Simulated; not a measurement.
# Y2SiO: what a guessed cell relaxes into

Aim: relax a trial structure of Y2SiO and see where it ends.

Computed with an electronic-structure code (DFT PBE, scalar-relativistic, plane waves, PAW, unless a step's input says otherwise).

## Step 1: The structure to begin with

It takes space group P-4m2 (No. 115, tetragonal). The conventional cell has a = 3.723 Å, b = 3.723 Å, c = 5.508 Å, α = 90.00°, β = 90.00°, γ = 90.00°. Y (site symmetry 2mm) has 2 O at 2.27 Å and 2 Si at 2.36 Å as nearest neighbours. Around Si (site symmetry -4m2) lie 4 Y at 2.36 Å. Around O (site symmetry -4m2) lie 4 Y at 2.27 Å.

Coordinates:

```
Y Si O
1.0
     3.72346    0.00000    0.00000
     0.00000    3.72346    0.00000
     0.00000    0.00000    5.50774
Y Si O
2 1 1
Direct
  0.00000 0.50000 0.26274
  0.50000 0.00000 0.73726
  0.00000 0.00000 0.00000
  0.50000 0.50000 0.50000
```

A structure generator made this guess: random cell by space group and Wyckoff sites (P-4m2, No. 115). Lengths come from tabulated atomic sizes and are only a guess.

## Step 2: A first look at the guess

Input file input.yaml:

```yaml
crystal:
  lattice:
    - [3.72345943, 0.0, 0.0]
    - [0.0, 3.72345943, 0.0]
    - [0.0, 0.0, 5.50774236]
  atoms:
    - { symbol: "Y", position: [0.0, 0.5, 0.26273778] }
    - { symbol: "Y", position: [0.5, 0.0, 0.73726222] }
    - { symbol: Si, position: [0.0, 0.0, 0.0] }
    - { symbol: O, position: [0.5, 0.5, 0.5] }
basis:
  ecutwfc: 420
kpoints:
  mp_grid: { grid: [6, 6, 4] }
hamiltonian:
  xc: pbe
scf:
  occupations: { method: gaussian, width: 0.1 }
  lower_state_search: "off"
output:
  forces: true
  stress: true
  eigenvalues: true
```

On the command line:

```sh
dft run input.yaml --threads 1 --pin off --max-ram 2560MiB --backend cpu --events-out ev --progress --plain --runs-dir out
```

The program printed, shortened:

```text
Warning: RAYON_NUM_THREADS=1 ignored (pool sized by the plan → 1); use --threads N
[...]
Pseudopotentials: kind: paw
Pseudopotential: Y, paw, valence charge 11, recommended cutoff 420 eV (normal), Y.paw
Pseudopotential: Si, paw, valence charge 4, recommended cutoff 420 eV (normal), Si.paw
Pseudopotential: O, paw, valence charge 6, recommended cutoff 420 eV (normal), O.paw
Functional definition: PBE
[...]
Crystal: 4 atoms, lattice volume = 76.360 Å³
Basis set: ecut = 420 eV, 1483 PW (Γ), exchange–correlation on 50×50×80 points (8 copies of the dense FFT grid, shifted against one another)
Bands: 20, of which v1, the nominal top of the filled ones, is band 16 counted from 1 (15 counted from 0)
Symmetry: 8 space group operations
[...]
Entropy (-TS):   -0.006563 eV (-1.641 meV/atom)
Fermi energy:    10.438736 eV
[...]
--- Forces (eV/Å), atoms counted from 1 ---
  atom   1  Y      0.00000000     0.00000000     5.13725733
  atom   2  Y      0.00000000     0.00000000    -5.13725733
  atom   3  Si    -0.00000000     0.00000000     0.00000000
  atom   4  O      0.00000000     0.00000000     0.00000000
[...]
--- Stress (GPa, compression-positive) ---
       30.170234       0.000000      -0.000000
        0.000000      30.170234       0.000000
        0.000000       0.000000      28.405532
  P = ⅓ Tr σ = 29.5820 GPa (295.820 kbar)
--- Band table (eV; the first three rows and the last of 30) ---
  k-point 0: bands = ["-31.3068", "-31.2464", "-12.1351", "-11.5083", "-11.5083", "-11.3317", "-11.2590", "-11.2590", "-7.5778", "2.9186", "5.2698", "6.0796", "6.0796", "7.6771", "10.3232", "10.3232", "10.3657", "12.4926", "13.4895", "13.6670"]
[...]
```

Run time: 6.9 s. Hardware: 1 thread of AMD EPYC (Zen 3), shared host; peak memory 0.38 GiB.

From the probe: pressure 29.6 GPa, largest force 5.14 eV/Å, gap on this mesh none (metal). A cheap, loose relaxation comes first.

## Step 3: Spin check on a coarse mesh

Edit input.yaml of step 2 so:

```diff
@@ -9,3 +9,3 @@
     - { symbol: Si, position: [0.0, 0.0, 0.0] }
-    - { symbol: O, position: [0.5, 0.5, 0.5] }
+    - { symbol: O, position: [0.5, 0.5, 0.5], spin: 1.0 }
 basis:
@@ -23 +23,4 @@
   eigenvalues: true
+  populations: true
+magnetization:
+  spin_polarized: true
```

On the command line:

```sh
dft run input.yaml --threads 1 --pin off --max-ram 2560MiB --backend cpu --events-out ev --progress --plain --runs-dir out
```

The program printed, shortened:

```text
[...]
SCF converged after 18 iterations
Magnetization: -0.0000 μB (16.0000 up, 16.0000 down)
Absolute magnetization: 0.0000 μB (∫|ρ↑−ρ↓|, with the PAW one-centre terms)
Spin contamination: 0.0000 ħ² per cell (⟨S²⟩ above its minimum at these occupations)
[...]
        0.000000      30.170207       0.000000
       -0.000000       0.000000      28.405652
  P = ⅓ Tr σ = 29.5820 GPa (295.820 kbar)
--- Band table (eV; the first three rows and the last of 60) ---
[... band rows left out ...]
[...]
--- Löwdin populations: 4 sites ---
  site symbol       q [e]    m [muB]
     0      Y     10.4900    -0.0000
     1      Y     10.4900    -0.0000
     2     Si      4.3100     0.0000
     3      O      6.6261     0.0000
  spilling = 0.002626 (of n_electrons = 32.000000)
```

It took 28 s on 1 thread of AMD EPYC (Zen 3), shared host; peak memory 0.43 GiB.

Site by site:

| atom | Löwdin electrons |
| --- | --- |
| Y1 | 10.49 |
| Y2 | 10.49 |
| Si3 | 4.31 |
| O4 | 6.63 |

The same cell is solved with trial moments on O. The largest site moment that stays is 0.00 μB and the cell's total 0.00 μB. The workflow keeps spin only above 0.25 μB on a site, so the next run goes without spin.

(Part 1 of 3 ends here.)
